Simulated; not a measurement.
**The series with 16 electrons, Lu⁵⁵⁺ to Rg⁹⁵⁺**

An exercise on one series of results from a longer session: the logs are not shown, and one member is left open.

Method: scalar-relativistic Kohn-Sham, r2SCAN, spin-polarised, spherical densities, finite nucleus; open shells are filled with parallel spins first. Code: a radial shooting solver on a logarithmic mesh, Libxc functionals.

### The atom as given

* electrons: 16
* ions: Lu⁵⁵⁺, Au⁶³⁺, Fr⁷¹⁺, Am⁷⁹⁺, Lr⁸⁷⁺, Rg⁹⁵⁺
* configuration: [Ne] 3s2 3p4

The outer shells:

[Ne] 3s2 3p4
```
[Ne] core
3s [↑↓]
3p [↑↓][↑ ][↑ ]
```

Set-up of the first run:

Input:

```text
Z 71
configuration [Ne] 3s2 3p4
relativity scalar-relativistic
functional r2scan,r2scan
spin polarised
nucleus finite rms 5.37 fm
c 137.035999084
```

Among the steps run: Lu⁵⁵⁺; Au⁶³⁺; Fr⁷¹⁺; Am⁷⁹⁺; Lr⁸⁷⁺; Rg⁹⁵⁺.

One table of the session follows, with a row left open; its other results are not shown here.

```
  ion  E (hartree)  ε(2p down) (eV)  ε(3s up) (eV)  ε(3s down) (eV)  ε(3p up) (eV)
Lu⁵⁵⁺  -11398.6832         -13471.7        -5841.8          -5815.3        -5457.8
Au⁶³⁺  -14482.1254         -17327.1        -7660.3          -7629.9        -7096.4
Fr⁷¹⁺  -18043.8814           -21726        -9802.0          -9767.6        -8973.9
Am⁷⁹⁺  -22148.8841           -26696       -12318.2         -12279.7       -11102.6
Lr⁸⁷⁺  -26888.7172           -32269       -15282.6         -15239.8       -13496.5
Rg⁹⁵⁺            ?                ?              ?                ?              ?
```

**Question.** Estimate the row for Rg⁹⁵⁺.

The run gave: E (hartree): -32391.9530; ε(2p down) (eV): -38480; ε(3s up) (eV): -18801.4; ε(3s down) (eV): -18754.3; ε(3p up) (eV): -16172.3. In the column «E (hartree)» it is the lowest.

The configuration is held, so it need not be the ground state of every ion.

Timing: 6 timed runs behind this took 0.13 to 0.14 s of wall time each (median 0.13 s), on one thread (processor not recorded).
